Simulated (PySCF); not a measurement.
# C6H11B: runs on many settings

Which settings matter for C6H11B (`B/C(=C/C)C(=C)C`), and how do bad ones show?

Programs: PySCF 2.14.0, with density-fitted response routines of our own. Each step states its level of theory. These are calculated values for one molecule, in the gas phase or a continuum, unless marked as measured. Atoms are numbered from 0 throughout.

## Step 1: The starting structure

18 atoms, charge 0, multiplicity 1; geometry from: GFN2-xTB.

Bonds of the start (Å): B0–C1 1.54, C1–C2 1.35, C2–C3 1.49, C1–C4 1.49, C4–C5 1.32, C4–C6 1.50, B0–H7 1.17, B0–H8 1.17, C2–H9 1.08, C3–H10 1.09, C3–H11 1.09, C3–H12 1.09, C5–H13 1.08, C5–H14 1.08, C6–H15 1.09, C6–H16 1.09, C6–H17 1.09.

## Step 2: Indirect couplings: PBE0/cc-pVDZ

What the job is given:

```
{"job": {"kind": "j", "xc": "PBE0", "basis": "cc-pVDZ", "scf": {"conv": 1e-08}}, "charge": 0, "multiplicity": 1}
B     -0.011803     1.598137     1.624661
C      0.182449     0.683783     0.397994
C      1.226656     0.856368    -0.433885
C      1.547271     0.046446    -1.640778
C     -0.807686    -0.393545     0.142120
C     -1.666466    -0.337071    -0.865173
C     -0.784250    -1.525273     1.125257
H     -0.921244     1.448729     2.345438
H      0.752419     2.460634     1.827337
H      1.932042     1.651095    -0.222658
H      0.853657    -0.781410    -1.763306
H      2.564843    -0.339078    -1.567406
H      1.504754     0.676273    -2.530239
H     -2.404781    -1.105136    -1.028491
H     -1.673044     0.488193    -1.557387
H      0.181177    -2.030670     1.087427
H     -1.568851    -2.246921     0.910913
H     -0.915905    -1.144236     2.136517
```

With the program's defaults for keys left out, this is: PBE0/cc-pVDZ indirect spin-spin coupling, non-relativistic, gas phase.

The run is started by

```console
$ OMP_NUM_THREADS=1 python probes_run.py task.json out
```

One launch serves the whole session: the jobs run in the order shown.

Standard output:

```text
final grid: 137552 points
cycle   1  E = -259.6847309477  dE =  6.814e-01  |g| = 3.960e-01  |ddm| = 7.865e+00
cycle   2  E = -259.6823574749  dE =  2.373e-03  |g| = 4.184e-01  |ddm| = 1.713e+00
cycle   3  E = -259.7298025641  dE = -4.745e-02  |g| = 9.054e-02  |ddm| = 8.260e-01
cycle   4  E = -259.7316467490  dE = -1.844e-03  |g| = 3.538e-02  |ddm| = 1.670e-01
cycle   5  E = -259.7319630392  dE = -3.163e-04  |g| = 8.915e-03  |ddm| = 6.262e-02
cycle   6  E = -259.7319857840  dE = -2.274e-05  |g| = 2.666e-03  |ddm| = 1.937e-02
cycle   7  E = -259.7319875511  dE = -1.767e-06  |g| = 7.818e-04  |ddm| = 4.802e-03
cycle   8  E = -259.7319877155  dE = -1.644e-07  |g| = 1.292e-04  |ddm| = 1.433e-03
cycle   9  E = -259.7319877195  dE = -4.000e-09  |g| = 4.931e-05  |ddm| = 2.823e-04
converged SCF energy = -259.7319877195

Indirect spin-spin couplings (Hz)
  i      j    bonds     total        FC       PSO       DSO        SD
  0 B    1 C    1     63.190    65.005    -2.079     0.233     0.031
  0 B    2 C    2      5.456     4.145     0.407    -0.037     0.942
  0 B    3 C    3      4.467     4.245     0.224    -0.090     0.088
  0 B    4 C    2      1.386     1.477    -0.022     0.017    -0.087
  0 B    5 C    3      2.181     2.162     0.038    -0.061     0.041
  0 B    6 C    3      0.716     0.753    -0.017    -0.005    -0.014
  0 B    7 H    1    108.564   109.201    -1.866     0.541     0.687
  0 B    8 H    1    110.787   111.496    -1.904     0.531     0.663
  0 B    9 H    3      5.344     5.356    -0.057     0.041     0.004
  0 B   10 H    4     -0.285    -0.240     0.281    -0.342     0.017
  0 B   11 H    4      0.713     0.868     0.193    -0.323    -0.024
  0 B   12 H    4      1.024     1.184     0.183    -0.323    -0.020
  0 B   13 H    4     -0.782    -0.645     0.223    -0.375     0.014
  0 B   14 H    4     -0.912    -0.855     0.087    -0.136    -0.008
  0 B   15 H    4     -0.646    -0.580     0.099    -0.159    -0.005
  0 B   16 H    4     -0.364    -0.209     0.215    -0.355    -0.014
  0 B   17 H    4     -0.458    -0.439    -0.259     0.275    -0.035
  1 C    2 C    1     78.294    86.670    -8.604     0.228         -
  1 C    3 C    2     -0.986    -0.495    -0.464    -0.027         -
  1 C    4 C    1     59.871    61.398    -1.819     0.292         -
  1 C    5 C    2     -3.589    -3.421    -0.159    -0.010         -
  1 C    6 C    2     -0.798    -0.673    -0.151     0.026         -
  1 C    7 H    2      1.757     2.295    -0.514    -0.024         -
  1 C    8 H    2      2.190     2.793    -0.557    -0.046         -
  1 C    9 H    2      0.074     1.815    -1.433    -0.308         -
  1 C   10 H    3      3.032     3.391    -0.433     0.073         -
  1 C   11 H    3      6.119     6.350     0.101    -0.331         -
  1 C   12 H    3      6.545     6.765     0.083    -0.303         -
  1 C   13 H    3      6.027     6.260     0.202    -0.435         -
  1 C   14 H    3      4.175     4.137    -0.085     0.123         -
  1 C   15 H    3      1.779     1.699    -0.017     0.097         -
  1 C   16 H    3      4.563     4.729     0.214    -0.380         -
  1 C   17 H    3      2.081     2.077    -0.123     0.127         -
  2 C    3 C    1     56.221    57.833    -1.802     0.190         -
  2 C    4 C    2     -3.818    -3.595    -0.238     0.015         -
  2 C    5 C    3      5.480     5.455     0.045    -0.020         -
  2 C    6 C    3      3.260     3.219     0.079    -0.037         -
  2 C    7 H    3      4.892     5.013     0.222    -0.343         -
  2 C    8 H    3      4.167     4.112     0.017     0.038         -
  2 C    9 H    1    151.106   150.906    -0.663     0.863         -
  2 C   10 H    2     -2.982    -2.503    -0.339    -0.140         -
  2 C   11 H    2     -7.240    -7.041    -0.051    -0.148         -
  2 C   12 H    2     -8.250    -8.134     0.024    -0.140         -
  2 C   13 H    4     -1.549    -1.401     0.182    -0.329         -
  2 C   14 H    4     -1.559    -1.609    -0.041     0.091         -
  2 C   15 H    4     -1.336    -1.327    -0.044     0.035         -
  2 C   16 H    4      0.930     1.044     0.198    -0.312         -
  2 C   17 H    4     -0.887    -0.856     0.188    -0.220         -
  3 C    4 C    3      2.821     2.921    -0.139     0.038         -
  3 C    5 C    4     -0.413    -0.425    -0.001     0.013         -
  3 C    6 C    4     -0.623    -0.619     0.014    -0.018         -
  3 C    7 H    4      1.643     1.703     0.200    -0.261         -
  3 C    8 H    4      0.202     0.232     0.175    -0.205         -
  3 C    9 H    2      3.168     3.519    -0.064    -0.287         -
  3 C   10 H    1    135.066   133.654     0.676     0.736         -
  3 C   11 H    1    131.547   129.903     0.976     0.668         -
  3 C   12 H    1    132.678   131.029     0.972     0.677         -
  3 C   14 H    5      0.162     0.106    -0.062     0.118         -
  3 C   15 H    5      0.192     0.164    -0.059     0.087         -
  3 C   16 H    5     -0.188    -0.134     0.113    -0.167         -
  4 C    5 C    1     82.328    90.791    -8.671     0.208         -
  4 C    6 C    1     52.364    53.365    -1.233     0.233         -
  4 C    7 H    3      2.325     2.201    -0.036     0.161         -
  4 C    8 H    3      3.337     3.467     0.125    -0.255         -
  4 C    9 H    3      7.310     7.542     0.179    -0.411         -
  4 C   10 H    4      0.268    -0.072    -0.162     0.502         -
  4 C   11 H    4     -1.188    -1.147     0.115    -0.156         -
  4 C   12 H    4     -1.452    -1.383     0.073    -0.142         -
  4 C   13 H    2     -3.288    -1.407    -1.485    -0.396         -
  4 C   14 H    2     -2.138    -0.276    -1.491    -0.371         -
  4 C   15 H    2     -7.169    -7.151     0.000    -0.019         -
  4 C   16 H    2     -2.451    -2.116    -0.247    -0.088         -
  4 C   17 H    2     -6.955    -6.957     0.027    -0.025         -
  5 C    6 C    2     -0.815    -0.532    -0.240    -0.043         -
  5 C    8 H    4      0.568     0.671     0.149    -0.251         -
  5 C    9 H    4     -1.522    -1.389     0.210    -0.343         -
  5 C   10 H    5      0.416     0.236    -0.184     0.364         -
  5 C   11 H    5      0.914     0.967     0.191    -0.244         -
  5 C   12 H    5      1.392     1.408     0.011    -0.027         -
  5 C   13 H    1    155.894   154.970     0.200     0.724         -
  5 C   14 H    1    154.874   153.950     0.175     0.749         -
  5 C   15 H    3      6.875     7.105     0.149    -0.380         -
  5 C   16 H    3      4.469     4.735    -0.297     0.030         -
  5 C   17 H    3      6.903     7.128     0.172    -0.396         -
  6 C    7 H    4      0.681     0.652    -0.048     0.076         -
  6 C    9 H    4     -0.818    -0.738     0.211    -0.291         -
  6 C   11 H    5      1.187     1.219     0.078    -0.111         -
  6 C   12 H    5      1.084     1.154     0.176    -0.246         -
  6 C   13 H    3      5.036     5.134    -0.081    -0.018         -
  6 C   14 H    3      7.822     8.066     0.253    -0.497         -
  6 C   15 H    1    133.980   132.403     0.853     0.724         -
  6 C   16 H    1    133.210   131.713     0.790     0.707         -
  6 C   17 H    1    133.746   132.211     0.810     0.725         -
  7 H    8 H    2      1.151     2.146     0.971    -1.966         -
  7 H    9 H    4      0.349     0.817     0.679    -1.148         -
  7 H   10 H    5     -0.363    -0.098     0.609    -0.875         -
  7 H   11 H    5     -0.999    -0.666     0.650    -0.982         -
  7 H   12 H    5     -1.200    -0.868     0.635    -0.967         -
  7 H   13 H    5     -0.175     0.049     0.477    -0.700         -
  7 H   17 H    5      0.414    -0.102    -1.162     1.678         -
  8 H    9 H    4      0.663     0.217    -0.859     1.305         -
  8 H   10 H    5     -0.295     0.016     0.713    -1.024         -
  8 H   11 H    5     -0.951    -0.764     0.460    -0.648         -
  8 H   12 H    5     -1.113    -0.914     0.471    -0.670         -
  8 H   13 H    5     -0.356     0.048     0.742    -1.145         -
  8 H   14 H    5     -0.390    -0.173     0.376    -0.593         -
  8 H   15 H    5     -0.289    -0.044     0.454    -0.698         -
  8 H   16 H    5     -0.345     0.046     0.775    -1.166         -
  8 H   17 H    5     -0.370    -0.154     0.191    -0.407         -
  9 H   10 H    3      8.119     9.172     1.760    -2.813         -
  9 H   11 H    3      3.672     3.746     0.439    -0.514         -
  9 H   12 H    3      3.048     3.203     0.589    -0.744         -
  9 H   13 H    5     -0.300     0.224     0.995    -1.520         -
  9 H   14 H    5      0.162     0.444     0.505    -0.786         -
  9 H   16 H    5     -0.544    -0.097     0.951    -1.398         -
  9 H   17 H    5     -0.207     0.090     0.644    -0.941         -
 10 H   11 H    2    -10.775   -10.262     2.039    -2.551         -
 10 H   12 H    2    -12.166   -11.691     1.994    -2.469         -
 10 H   14 H    6      0.411     0.113    -0.673     0.970         -
 10 H   15 H    6      0.364     0.052    -0.814     1.125         -
 10 H   17 H    6     -0.211     0.025     0.564    -0.800         -
 11 H   12 H    2    -18.058   -17.624     2.125    -2.560         -
 11 H   13 H    6     -0.441    -0.122     0.726    -1.045         -
 11 H   14 H    6     -0.416    -0.130     0.722    -1.007         -
 11 H   16 H    6      0.255     0.479     0.535    -0.759         -
 12 H   13 H    6     -0.303    -0.056     0.522    -0.770         -
 12 H   15 H    6     -0.404    -0.167     0.563    -0.800         -
 12 H   16 H    6      0.276     0.553     0.666    -0.943         -
 12 H   17 H    6     -0.254     0.083     0.806    -1.143         -
 13 H   14 H    2     -1.413    -0.686     2.526    -3.253         -
 13 H   15 H    4     -2.810    -2.437     0.772    -1.146         -
 13 H   17 H    4     -2.585    -2.191     0.818    -1.212         -
 14 H   15 H    4     -2.955    -2.381     1.145    -1.719         -
 14 H   16 H    4     -0.529     0.102     1.037    -1.668         -
 14 H   17 H    4     -2.419    -1.847     1.141    -1.713         -
 15 H   16 H    2    -11.244   -10.754     2.047    -2.537         -
 15 H   17 H    2    -15.272   -14.880     1.974    -2.366         -
 16 H   17 H    2    -11.467   -10.961     2.053    -2.559         -
```

It took 41 s on 1 thread of Intel Xeon at 2.70GHz, shared host; peak memory 0.76 GiB.

The basis is not made for couplings: without tight functions at the nuclei these values are rough.

A choice of the couplings up to four bonds, sorted by the number of bonds, with means over like pairs; isotopes 11B, 13C, 1H:

| pair | bonds | J (Hz) | Fermi contact (Hz) | dihedral (°) |
| --- | --- | --- | --- | --- |
| C5–H13 | 1 | 155.9 | 155.0 | – |
| C5–H14 | 1 | 154.9 | 153.9 | – |
| C2–H9 | 1 | 151.1 | 150.9 | – |
| C6–H15 | 1 | 133.6 | 132.1 | – |
| C3–H10 | 1 | 133.1 | 131.5 | – |
| B0–H7 | 1 | 109.7 | 110.3 | – |
| C4–C5 | 1 | 82.3 | 90.8 | – |
| C1–C2 | 1 | 78.3 | 86.7 | – |
| B0–C1 | 1 | 63.2 | 65.0 | – |
| H10–H11 | 2 | -13.7 | -13.2 | – |
| H15–H16 | 2 | -12.7 | -12.2 | – |
| C2–H10 | 2 | -6.2 | -5.9 | – |
| C4–H15 | 2 | -5.5 | -5.4 | – |
| B0–C2 | 2 | 5.5 | 4.1 | – |
| C2–C4 | 2 | -3.8 | -3.6 | – |
| C1–C5 | 2 | -3.6 | -3.4 | – |
| C4–H13 | 2 | -3.3 | -1.4 | – |
| C3–H9 | 2 | 3.2 | 3.5 | – |
| C6–H14 | 3 | 7.8 | 8.1 | 180 |
| C4–H9 | 3 | 7.3 | 7.5 | 180 |
| C5–H15 | 3 | 6.1 | 6.3 | – |
| C1–H13 | 3 | 6.0 | 6.3 | -178 |
| C2–C5 | 3 | 5.5 | 5.5 | -71 |
| B0–H9 | 3 | 5.3 | 5.4 | 0 |
| C1–H10 | 3 | 5.2 | 5.5 | – |
| C6–H13 | 3 | 5.0 | 5.1 | 0 |
| H9–H10 | 3 | 4.9 | 5.4 | – |
| H14–H15 | 4 | -2.0 | -1.4 | – |
| H13–H15 | 4 | -1.8 | -1.5 | – |
| C2–H14 | 4 | -1.6 | -1.6 | – |
| C2–H13 | 4 | -1.5 | -1.4 | – |
| C5–H9 | 4 | -1.5 | -1.4 | – |

The spin-dipole term was solved for some atoms only; pairs without it lack that part.

Quadrupole couplings from the field gradients of the same density:

| atom | isotope | eQq/h (MHz) | η |
| --- | --- | --- | --- |
| B0 | 11B | 4.810 | 0.04 |

## Step 3: Shielding tensors: PBE0/6-311G**

The job, as its differences from that of step 2:

```diff
@@ -1,2 +1,2 @@
-{"job": {"kind": "j", "xc": "PBE0", "basis": "cc-pVDZ", "scf": {"conv": 1e-08}}, "charge": 0, "multiplicity": 1}
+{"job": {"kind": "nmr", "xc": "PBE0", "basis": "6-311G**", "pop": true, "scf": {"conv": 1e-08}}, "charge": 0, "multiplicity": 1}
 B     -0.011803     1.598137     1.624661
```

Method: GIAO PBE0/6-311G** NMR shielding, non-relativistic, gas phase.

Standard output:

```text
final grid: 137552 points
cycle   1  E = -259.7299074402  dE =  6.415e-01  |g| = 4.247e-01  |ddm| = 3.208e+00
cycle   2  E = -259.7258912105  dE =  4.016e-03  |g| = 4.526e-01  |ddm| = 7.855e-01
cycle   3  E = -259.7795312159  dE = -5.364e-02  |g| = 9.512e-02  |ddm| = 4.595e-01
cycle   4  E = -259.7813429650  dE = -1.812e-03  |g| = 4.472e-02  |ddm| = 9.199e-02
cycle   5  E = -259.7818335641  dE = -4.906e-04  |g| = 9.729e-03  |ddm| = 3.840e-02
cycle   6  E = -259.7818597148  dE = -2.615e-05  |g| = 2.846e-03  |ddm| = 1.061e-02
cycle   7  E = -259.7818615785  dE = -1.864e-06  |g| = 9.805e-04  |ddm| = 2.683e-03
cycle   8  E = -259.7818618281  dE = -2.496e-07  |g| = 1.673e-04  |ddm| = 8.945e-04
cycle   9  E = -259.7818618343  dE = -6.213e-09  |g| = 6.022e-05  |ddm| = 1.769e-04
converged SCF energy = -259.7818618343

GIAO shielding tensors (ppm)
atom      isotropic    diamagn.    paramagn.     s11        s22        s33       span
  0 B       33.894     193.698    -159.805    -14.399     -8.307    124.387    138.786
  1 C       26.950     252.051    -225.101    -69.307     -6.478    156.635    225.942
  2 C       20.819     254.087    -233.268    -83.422     -2.356    148.235    231.657
  3 C      169.109     247.309     -78.200    151.793    170.245    185.289     33.496
  4 C       32.784     259.774    -226.990    -85.181     29.792    153.740    238.921
  5 C       75.218     253.124    -177.906    -20.047     94.650    151.052    171.099
  6 C      162.496     245.313     -82.817    147.214    151.292    188.983     41.769
  7 H       24.990      31.111      -6.121     18.564     27.418     28.988     10.424
  8 H       25.141      31.093      -5.951     19.323     27.927     28.173      8.850
  9 H       24.631      32.295      -7.664     22.390     23.610     27.892      5.503
 10 H       29.217      31.302      -2.085     24.689     29.482     33.480      8.791
 11 H       30.183      29.450       0.733     26.928     27.654     35.966      9.038
 12 H       30.120      29.498       0.622     27.269     27.324     35.768      8.499
 13 H       26.739      32.086      -5.347     23.909     26.308     29.999      6.091
 14 H       27.369      32.928      -5.559     23.970     26.662     31.475      7.505
 15 H       30.310      30.345      -0.036     26.687     29.463     34.779      8.092
 16 H       29.987      30.504      -0.517     26.592     28.690     34.679      8.087
 17 H       29.824      30.244      -0.419     26.202     28.387     34.884      8.682
```

It took 53 s on 1 thread of Intel Xeon at 2.70GHz, shared host; peak memory 0.75 GiB.

The references, computed at this level on geometries of the same kind, shield at (ppm): ¹H TMS 32.08, ¹³C TMS 190.4, ¹¹B BF3·OEt2 105.6. Their shielding less the atom's gives the shift. The references are single molecules in the gas phase. Atoms listed in one row are averaged.

| atoms | environment | σ (ppm) | δ (ppm) |
| --- | --- | --- | --- |
| C2 | alkene CH | 20.8 | 169.6 |
| C1 | fully substituted alkene carbon | 26.9 | 163.4 |
| C4 | fully substituted alkene carbon | 32.8 | 157.6 |
| C5 | terminal =CH2 carbon | 75.2 | 115.2 |
| C6 | allylic methyl carbon | 162.5 | 27.9 |
| C3 | allylic methyl carbon | 169.1 | 21.3 |
| H9 | hydrogen on an alkene CH | 24.63 | 7.45 |
| H7, H8 | hydrogen on a boron bonded to C | 25.07 | 7.02 |
| H13 | hydrogen on a terminal =CH2 carbon | 26.74 | 5.34 |
| H14 | hydrogen on a terminal =CH2 carbon | 27.37 | 4.71 |
| H10, H11, H12 | hydrogen on an allylic methyl carbon | 29.84 | 2.24 |
| H15, H16, H17 | hydrogen on an allylic methyl carbon | 30.04 | 2.04 |
| B0 | boron bonded to C, 2 H | 33.9 | 71.7 |

The run also stored atomic charges by several schemes (e):

| atoms | Mulliken | IAO | Hirshfeld | ESP fit |
| --- | --- | --- | --- | --- |
| B0 | 0.16 | -0.01 | 0.11 | 0.25 |
| C1 | -0.18 | -0.15 | -0.07 | -0.36 |
| C2 | -0.10 | -0.05 | 0.01 | 0.14 |
| C3 | -0.32 | -0.45 | -0.12 | -0.48 |
| C4 | -0.21 | 0.04 | 0.02 | 0.57 |
| C5 | -0.17 | -0.36 | -0.12 | -0.73 |
| C6 | -0.28 | -0.43 | -0.12 | -0.70 |

Mayer bond orders: B0–C1 1.11, C1–C2 1.73, C2–C3 1.03, C1–C4 1.02, C4–C5 1.89, C4–C6 1.01.

Orbitals, density, ELF and potential are computed afterwards from the orbital file.

Frontier orbitals at PBE0/6-311G**, with the share of their density that lies nearest to each atom:

| orbital | energy (eV) | lies on |
| --- | --- | --- |
| HOMO | -6.97 | C5 34 %; C4 25 %; C1, C2 about 7 % each |
| LUMO | -1.72 | B0 38 %; C2 24 %; H7, H8 about 8 % each |

ELF in a plane through or near 7 of the atoms.

Ten even steps from ' ' (0.00) to '@' (1.00):
```
                                                        
                                                        
                                                        
                                                        
                                                        
                    ........      --::                  
                    ..::--==  ..==@@##::::----          
          --++--..  ..==####::..**@@##**%%@@%%++        
          ::====::::==**####--  ::**++##@@@@@@##..      
              ..::++****==**==  ..**##**##%%##==        
            ......::==++%%%%--%%##..==++..              
                      ::++--++**%%==%%@@##==            
                  --====##@@%%==::==@@@@@@@@--          
              ==@@@@@@**..::++--    ++@@@@%%..          
            ::%%@@@@@@%%--++@@@@@@::    ..              
              ==@@@@%%==++@@@@@@@@%%..                  
                        ::@@@@@@@@##                    
                          ::++++::                      
                                                        
                                                        
```
The map spans 10.9 Å across and 11.4 Å up, centred on the molecule. Atoms in the plane (x, y in Å): B0 (-0.4, -2.2), C1 (0.1, -0.8), C2 (1.4, -0.6), C4 (-0.8, 0.4), H8 (0.4, -3.1), H9 (2.1, -1.4), H12 (2.8, 1.0).

On the surface of density 0.002 e/bohr³ the electrostatic potential runs from -0.71 V near C5 to 0.86 V near B0.

## Step 4: Excited states and response: OPBE/pcX-1

The job, as its differences from that of step 3:

```diff
@@ -1,2 +1,2 @@
-{"job": {"kind": "nmr", "xc": "PBE0", "basis": "6-311G**", "pop": true, "scf": {"conv": 1e-08}}, "charge": 0, "multiplicity": 1}
+{"job": {"kind": "uv", "xc": "OPBE", "basis": "pcX-1", "nstates": 1, "ntriplets": 2, "tda": false, "scf": {"guess": "1e", "max_cycle": 50}}, "charge": 0, "multiplicity": 1}
 B     -0.011803     1.598137     1.624661
```

Method: OPBE/pcX-1.

Standard output:

```text
KeyError: 'Element h (Z=1) not found in basis pcX-1 version 1'
```

Wall time 0.02 s (1 thread of Intel Xeon at 2.70GHz, shared host).

Why it failed: The basis pcX-1 has no functions for an element of the molecule, so the input was refused before any integral. The remedy is to choose a basis that covers all elements.

(Continued in part 2 of 2.)
